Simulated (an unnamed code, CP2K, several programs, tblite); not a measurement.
Energy against volume for CdHgS2, ordered on the zincblende lattice (I-42d) with 8 atoms a cell, at fixed shape and fractional coordinates, computed by several methods (PBE and r2SCAN, where shown, with plane waves in the unnamed code); the cell shown is that of r2SCAN. With free coordinates or axes held, a curve is too stiff, and on another method's shape its minimum isn't the method's own volume. Space group I-42d (No. 122), tetragonal; a = 5.899 Å, c = 11.825 Å in the conventional setting, 25.72 Å³ an atom. Cd is surrounded by 4 S at 2.54 Å; S is surrounded by 2 Cd at 2.54 Å and 2 Hg at 2.57 Å; Hg is surrounded by 4 S at 2.57 Å. These are computed values for a spin-unpolarised cell that may be hypothetical; none is a measurement. Energies count from each curve's lowest point; fits are third-order Birch-Murnaghan.

Space group I-42d (No. 122). a = 5.899 Å, b = 5.899 Å, c = 11.825 Å, α = 90.00°, β = 90.00°, γ = 90.00°
```
atom  site  symmetry       x       y       z
  Cd    4a      -4..  0.0000  0.0000  0.0000
   S    8d       .2.  0.2464  0.2500  0.1250
  Hg    4b      -4..  0.5000  0.5000  0.0000
```

Q: PBE, on the shape of its own relaxed cell, gives

| V (Å³/atom) | E (meV/atom) |
| --- | --- |
| 24.850 | 17.48 |
| 25.643 | 4.15 |
| 26.436 | 0.00 |
| 27.229 | 3.58 |
| 28.022 | 13.64 |

What equilibrium volume and bulk modulus follow?

A: V₀ = 26.44 Å³ an atom and B₀ = 52 GPa.

GFN2-xTB (tblite), on the shape of the cell shown, as a cluster of 64 atoms at the zone centre:

| V (Å³/atom) | E (meV/atom) |
| --- | --- |
| 22.630 | 161.22 |
| 24.173 | 88.06 |
| 25.716 | 36.83 |
| 27.258 | 9.20 |
| 28.801 | 0.00 |

This method gives a far smaller gap than DFT in a full basis, or none.
The lowest point is an end point, so the minimum isn't bracketed.

Q: PBE/SZV (CP2K), on the shape of the cell shown, gives

| V (Å³/atom) | E (meV/atom) |
| --- | --- |
| 22.630 | 123.95 |
| 24.173 | 30.97 |
| 25.716 | 0.00 |
| 27.258 | 13.28 |
| 28.801 | 58.52 |

What equilibrium volume and bulk modulus follow?

A: V₀ = 25.95 Å³ an atom and B₀ = 73 GPa.

PBE/DZVP (CP2K), on the shape of the cell shown:
```tsv
V (Å³/atom)	E (meV/atom)
22.630	144.58
24.173	51.14
25.716	7.56
27.258	0.00
28.801	18.53
```
V₀ = 26.87 Å³ an atom and B₀ = 51 GPa.

light PBE (260 eV, its own mesh), on the shape of the cell shown:
```
V (Å³/atom)  E (meV/atom)
     23.658         48.48
     24.687         38.66
     25.716         40.78
     26.744          7.47
     27.773          0.00
     28.801         31.85
```
The points scatter about a smooth fit, as a low cutoff and a light mesh can make them, so no fit is quoted.

Spin-orbit coupling is left out; in compounds of Pb, Bi, Tl or Hg it can lower a gap by up to about 1 eV, split its edges or invert the bands.

Wall-clock times, where recorded: PBE single point in the unnamed code (11 runs, 8 atoms), 1.1 to 16 s each on 2 threads. They ran on Arm Neoverse V1. Each time covers all that its run computed. The hosts were shared with other jobs. The unnamed code was a development build.
